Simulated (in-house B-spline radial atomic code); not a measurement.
# Lr⁶⁵⁺: excited configurations

Aim: the energies of several excited configurations of Lr⁶⁵⁺ above a reference configuration, each from its own self-consistent run.

The numbers are computed with in-house B-spline radial atomic code version 1 (Dirac-Hartree-Fock, average of configuration, Fermi nucleus, basis-set limit), except any that are marked as measured or tabulated.

### 1 The atom as given

- element: lawrencium (Z = 103)
- charge: +65
- electrons: 38
- configuration: [Kr] 4d2
- Hamiltonian: Dirac-Coulomb
- nucleus: Fermi, rms radius 5.947 fm

The outer shells:

[Kr] 4d2
```
[Kr] core
4d [↑ ][↑ ][  ][  ][  ]
```

The boxes draw the filling by Hund's rule, which heavy ions in jj coupling don't follow; these runs average over all states of the configuration.

The run's settings:

```ini
Z = 103
electrons = 38.0
configuration = [Kr] 4d2
hamiltonian = dirac
method = hf
spin_polarised = False
nucleus = fermi
rms_radius = 5.946506266393366
mass_number = 266
atomic_mass = 266.119874
speed_of_light = 137.035999084
```

From the earlier run of the reference: total energy -34098.089875 hartree. Levels, eight at most:

```csv
orbital,occupation,energy (eV),<r> (bohr)
3p3/2,4,-9740.79,0.1331
3d3/2,4,-9091.27,0.1141
3d5/2,6,-8773.56,0.1197
4s1/2,2,-5603.14,0.2457
4p1/2,2,-5393.71,0.2404
4p3/2,4,-4823.68,0.2691
4d3/2,0.8,-4545.21,0.2556
4d5/2,1.2,-4436.82,0.2632
```

### 2 [Ar] 3d10 4s2 4p5 4d2 8s1

The settings differ from step 1 so:

```diff
@@ -2,3 +2,3 @@
 electrons = 38.0
-configuration = [Kr] 4d2
+configuration = [Ar] 3d10 4s2 4p5 4d2 8s1
 hamiltonian = dirac
```

Results of the run (chosen fields of its result record, rounded):

```text
status: converged
iterations: 8
energy [hartree]: {"total": -33954.9051328, "kinetic": 45740.0104589, "nuclear": -84920.5745123, "coulomb": 5629.10874552, "exact_exchange": -403.449824983}
breit [hartree]: {"gaunt": 60.81275, "retardation": -6.107615, "frequency_dependence": -1.728783}
qed [hartree]: {"self_energy": 56.54655, "uehling": -17.09456, "wichmann_kroll": 1.019183}
recoil [hartree]: 0.03974557
total_with_corrections [hartree]: -33861.4178685
orbitals [hartree, bohr; first row names the columns]:
  - ["name", "occ", "eps", "<r>"]
  - ["1s1/2", 2.0, -5817.9505, 0.011431]
  - ["2s1/2", 2.0, -1265.2305, 0.046974]
  - ["2p1/2", 2.0, -1229.5879, 0.037346]
  - ["2p3/2", 4.0, -977.8415, 0.04911]
  - ["3s1/2", 2.0, -439.05915, 0.12162]
  - ["3p1/2", 2.0, -423.09496, 0.11342]
  - ["3p3/2", 4.0, -360.89754, 0.13313]
  - ["3d3/2", 4.0, -337.16613, 0.11399]
  - ["3d5/2", 6.0, -325.46038, 0.11959]
  - ["4s1/2", 2.0, -207.98718, 0.24498]
  - ["4p1/2", 1.6667, -200.5351, 0.23955]
  - ["4p3/2", 3.3333, -179.45583, 0.268]
  - ["4d3/2", 0.8, -169.21144, 0.25456]
  - ["4d5/2", 1.2, -165.19467, 0.262]
  - ["8s1/2", 1.0, -41.029031, 1.2071]
sum_r [bohr^k]: {"-1": 824.8605, "1": 6.071723, "2": 2.622648}
energy_minus_base [hartree]: 143.184742
energy_minus_base_with_corrections [hartree]: 142.914531
```

Run time: 0.51 s. Hardware: 1 thread, shared host.

energy_minus_base is the energy less that of the reference run.

Radial density 4πr²n(r) and radial functions P(r) = rR(r):

```
r (bohr)      4πr²n    4p3/2    4d5/2    8s1/2
 0.00131      58.62   0.0178   0.0001   0.1563
 0.00201      89.84   0.0379   0.0005   0.1872
 0.00308      127.0   0.0790   0.0017   0.2097
 0.00470      159.8   0.1583   0.0054   0.2085
 0.00720      172.2   0.3046   0.0170   0.1601
  0.0110      157.9   0.5403   0.0513   0.0418
  0.0168      148.6   0.8448   0.1445  -0.1404
  0.0258      182.8   1.0542   0.3718  -0.2959
  0.0394      198.2   0.7731   0.8039  -0.2196
  0.0603      156.5  -0.3112   1.3376   0.1801
  0.0922      183.4  -1.4175   1.3287   0.3990
   0.141      127.6  -0.5568  -0.0784  -0.2230
   0.216      61.43   1.8500  -1.9949  -0.3459
   0.330      29.13   1.9169  -1.8175   0.6314
   0.505      1.626   0.4204  -0.4305  -0.6833
   0.772     0.5855   0.0140  -0.0175   0.7643
    1.18     0.8430   0.0000  -0.0001  -0.9181
    1.81     0.2129   0.0000   0.0000  -0.4614
    2.76  1.429e-05   0.0000   0.0000  -0.0038
    4.22  1.619e-09   0.0000   0.0000   0.0000
```

On the record's full grid the radial density has clear maxima near r = 0.0072, 0.032, 0.092, 0.77, 1.5 bohr.

### 3 [Ar] 3d10 4s2 4p5 4d2 5d1

The settings differ from step 2 so:

```diff
@@ -2,3 +2,3 @@
 electrons = 38.0
-configuration = [Ar] 3d10 4s2 4p5 4d2 8s1
+configuration = [Ar] 3d10 4s2 4p5 4d2 5d1
 hamiltonian = dirac
```

Main fields:

```text
status: converged
iterations: 8
energy [hartree]: {"total": -34013.9027182, "kinetic": 45793.8444518, "nuclear": -85091.0691815, "coulomb": 5687.29580168, "exact_exchange": -403.97379021}
breit [hartree]: {"gaunt": 60.8642, "retardation": -6.119083, "frequency_dependence": -1.729184}
qed [hartree]: {"self_energy": 56.51848, "uehling": -17.08501, "wichmann_kroll": 1.018654}
recoil [hartree]: 0.03974901
total_with_corrections [hartree]: -33920.39491
orbitals [hartree, bohr; first row names the columns]:
  - ["name", "occ", "eps", "<r>"]
  - ["1s1/2", 2.0, -5816.1949, 0.011431]
  - ["2s1/2", 2.0, -1263.4755, 0.046976]
  - ["2p1/2", 2.0, -1227.8302, 0.037347]
  - ["2p3/2", 4.0, -976.0999, 0.049114]
  - ["3s1/2", 2.0, -437.47873, 0.12166]
  - ["3p1/2", 2.0, -421.50306, 0.11345]
  - ["3p3/2", 4.0, -359.34982, 0.13318]
  - ["3d3/2", 4.0, -335.57897, 0.11403]
  - ["3d5/2", 6.0, -323.88595, 0.11964]
  - ["4s1/2", 2.0, -206.64594, 0.2452]
  - ["4p1/2", 1.6667, -199.19382, 0.23976]
  - ["4p3/2", 3.3333, -178.15959, 0.26832]
  - ["4d3/2", 0.8, -167.90674, 0.25433]
  - ["4d5/2", 1.2, -163.90216, 0.26177]
  - ["5d3/2", 0.4, -101.12729, 0.44768]
  - ["5d5/2", 0.6, -99.299752, 0.45685]
sum_r [bohr^k]: {"-1": 826.5156, "1": 5.320034, "2": 1.231813}
energy_minus_base [hartree]: 84.1871565
energy_minus_base_with_corrections [hartree]: 83.9374899
```

Run time: 0.51 s. Hardware: 1 thread, shared host.

### 4 Run with [Kr] 4d1 5p1

The settings differ from step 3 so:

```diff
@@ -2,3 +2,3 @@
 electrons = 38.0
-configuration = [Ar] 3d10 4s2 4p5 4d2 5d1
+configuration = [Kr] 4d1 5p1
 hamiltonian = dirac
```

Main fields:

```text
status: converged
iterations: 8
energy [hartree]: {"total": -34042.8220047, "kinetic": 45863.8469377, "nuclear": -85192.137713, "coulomb": 5693.26826294, "exact_exchange": -407.799492348}
breit [hartree]: {"gaunt": 61.1114, "retardation": -6.149146, "frequency_dependence": -1.750606}
qed [hartree]: {"self_energy": 56.58908, "uehling": -17.09644, "wichmann_kroll": 1.019527}
recoil [hartree]: 0.03977148
total_with_corrections [hartree]: -33949.0584217
orbitals [hartree, bohr; first row names the columns]:
  - ["name", "occ", "eps", "<r>"]
  - ["1s1/2", 2.0, -5815.5119, 0.011432]
  - ["2s1/2", 2.0, -1263.3824, 0.04698]
  - ["2p1/2", 2.0, -1227.6709, 0.037349]
  - ["2p3/2", 4.0, -976.03789, 0.049114]
  - ["3s1/2", 2.0, -437.49311, 0.12165]
  - ["3p1/2", 2.0, -421.54868, 0.11334]
  - ["3p3/2", 4.0, -359.37906, 0.13301]
  - ["3d3/2", 4.0, -335.55703, 0.11403]
  - ["3d5/2", 6.0, -323.86084, 0.11964]
  - ["4s1/2", 2.0, -206.82772, 0.24518]
  - ["4p1/2", 2.0, -199.12076, 0.23984]
  - ["4p3/2", 4.0, -178.06689, 0.26849]
  - ["4d3/2", 0.4, -167.97426, 0.25488]
  - ["4d5/2", 0.6, -163.96585, 0.26237]
  - ["5p1/2", 0.33333, -115.51854, 0.41611]
  - ["5p3/2", 0.66667, -106.25764, 0.45387]
sum_r [bohr^k]: {"-1": 827.497, "1": 5.308598, "2": 1.21872}
energy_minus_base [hartree]: 55.26787
energy_minus_base_with_corrections [hartree]: 55.2739782
```

Run time: 0.41 s. Hardware: 1 thread, shared host.

### 5 [Ar] 3d9 4s2 4p6 4d2 5d1

The settings differ from step 4 so:

```diff
@@ -2,3 +2,3 @@
 electrons = 38.0
-configuration = [Kr] 4d1 5p1
+configuration = [Ar] 3d9 4s2 4p6 4d2 5d1
 hamiltonian = dirac
```

Main fields:

```text
status: converged
iterations: 8
energy [hartree]: {"total": -33871.6397993, "kinetic": 45683.0425255, "nuclear": -84745.6490985, "coulomb": 5588.22823982, "exact_exchange": -397.261466141}
breit [hartree]: {"gaunt": 60.6754, "retardation": -6.102859, "frequency_dependence": -1.743504}
qed [hartree]: {"self_energy": 56.58782, "uehling": -17.09987, "wichmann_kroll": 1.01967}
recoil [hartree]: 0.03974107
total_with_corrections [hartree]: -33778.2634012
orbitals [hartree, bohr; first row names the columns]:
  - ["name", "occ", "eps", "<r>"]
  - ["1s1/2", 2.0, -5819.8488, 0.011431]
  - ["2s1/2", 2.0, -1267.4218, 0.046966]
  - ["2p1/2", 2.0, -1231.7817, 0.037337]
  - ["2p3/2", 4.0, -980.00881, 0.049087]
  - ["3s1/2", 2.0, -440.00418, 0.12138]
  - ["3p1/2", 2.0, -424.14041, 0.11307]
  - ["3p3/2", 4.0, -361.62011, 0.13264]
  - ["3d3/2", 3.6, -338.45387, 0.11357]
  - ["3d5/2", 5.4, -326.66259, 0.11913]
  - ["4s1/2", 2.0, -207.85126, 0.24433]
  - ["4p1/2", 2.0, -200.22811, 0.23889]
  - ["4p3/2", 4.0, -178.97243, 0.26741]
  - ["4d3/2", 0.8, -168.90621, 0.25306]
  - ["4d5/2", 1.2, -164.84718, 0.26053]
  - ["5d3/2", 0.4, -101.46648, 0.44622]
  - ["5d5/2", 0.6, -99.625128, 0.45538]
sum_r [bohr^k]: {"-1": 823.1623, "1": 5.442259, "2": 1.282494}
energy_minus_base [hartree]: 226.450075
energy_minus_base_with_corrections [hartree]: 226.068999
```

It took 0.45 s on 1 thread, shared host.

### 6 [Ar] 3d9 4s2 4p6 4d2 7d1

The settings differ from step 5 so:

```diff
@@ -2,3 +2,3 @@
 electrons = 38.0
-configuration = [Ar] 3d9 4s2 4p6 4d2 5d1
+configuration = [Ar] 3d9 4s2 4p6 4d2 7d1
 hamiltonian = dirac
```

Main fields:

```text
status: converged
iterations: 8
energy [hartree]: {"total": -33820.2848366, "kinetic": 45630.5135624, "nuclear": -84594.3314353, "coulomb": 5540.29246987, "exact_exchange": -396.759433575}
breit [hartree]: {"gaunt": 60.62349, "retardation": -6.092771, "frequency_dependence": -1.743611}
qed [hartree]: {"self_energy": 56.58963, "uehling": -17.1008, "wichmann_kroll": 1.019725}
recoil [hartree]: 0.03972632
total_with_corrections [hartree]: -33726.9494451
orbitals [hartree, bohr; first row names the columns]:
  - ["name", "occ", "eps", "<r>"]
  - ["1s1/2", 2.0, -5821.3301, 0.011431]
  - ["2s1/2", 2.0, -1268.8704, 0.046964]
  - ["2p1/2", 2.0, -1233.2422, 0.037336]
  - ["2p3/2", 4.0, -981.451, 0.049084]
  - ["3s1/2", 2.0, -441.30443, 0.12135]
  - ["3p1/2", 2.0, -425.45547, 0.11304]
  - ["3p3/2", 4.0, -362.89859, 0.1326]
  - ["3d3/2", 3.6, -339.76549, 0.11353]
  - ["3d5/2", 5.4, -327.9637, 0.11909]
  - ["4s1/2", 2.0, -208.94929, 0.24417]
  - ["4p1/2", 2.0, -201.33121, 0.23872]
  - ["4p3/2", 4.0, -180.03721, 0.26714]
  - ["4d3/2", 0.8, -169.9797, 0.2533]
  - ["4d5/2", 1.2, -165.91017, 0.26078]
  - ["7d3/2", 0.4, -49.375356, 0.9585]
  - ["7d5/2", 0.6, -48.754342, 0.97133]
sum_r [bohr^k]: {"-1": 821.6932, "1": 5.954804, "2": 2.099755}
energy_minus_base [hartree]: 277.805038
energy_minus_base_with_corrections [hartree]: 277.382955
```

Wall time 0.5 s (1 thread, shared host).

### 7 All configurations in order

| net move | configuration | energy above the reference (eV) | with Breit, QED, recoil (eV) | largest <r> (bohr) |
| --- | --- | --- | --- | --- |
| 4d → 5p | [Kr] 4d1 5p1 | 1503.92 | 1504.08 | 0.454 |
| 4p → 5d | [Ar] 3d10 4s2 4p5 4d2 5d1 | 2290.85 | 2284.06 | 0.457 |
| 4p → 8s | [Ar] 3d10 4s2 4p5 4d2 8s1 | 3896.26 | 3888.90 | 1.21 |
| 3d → 5d | [Ar] 3d9 4s2 4p6 4d2 5d1 | 6162.02 | 6151.65 | 0.455 |
| 3d → 7d | [Ar] 3d9 4s2 4p6 4d2 7d1 | 7559.46 | 7547.97 | 0.971 |

Quantum defects of the promoted electron, δ = n − ζ/√(−2ε) with ζ = 66 and ε its orbital energy in hartree:

| promotion | δ |
| --- | --- |
| 4d → 5p | 0.537 |
| 4p → 5d | 0.334 |
| 4p → 8s | 0.714 |
| 3d → 5d | 0.342 |
| 3d → 7d | 0.333 |

**Reading.** At the bottom stands 4d → 5p (1503.92 eV), at the top 3d → 7d (7559.46 eV). 2 of them lie more than 2 % above the ionisation threshold that Koopmans' theorem gives (4436.82 eV), where such states can decay by emitting an electron. Of those tabulated, the defect is largest for 8s (0.71) and least for 7d (0.33); at this charge much of the defect is relativistic. Two partly filled shells share a symmetry and can mix in the average, which may lower the energy, for: 4p → 5d; 3d → 5d; 3d → 7d. These are averages over configurations, without correlation, not spectroscopic levels.
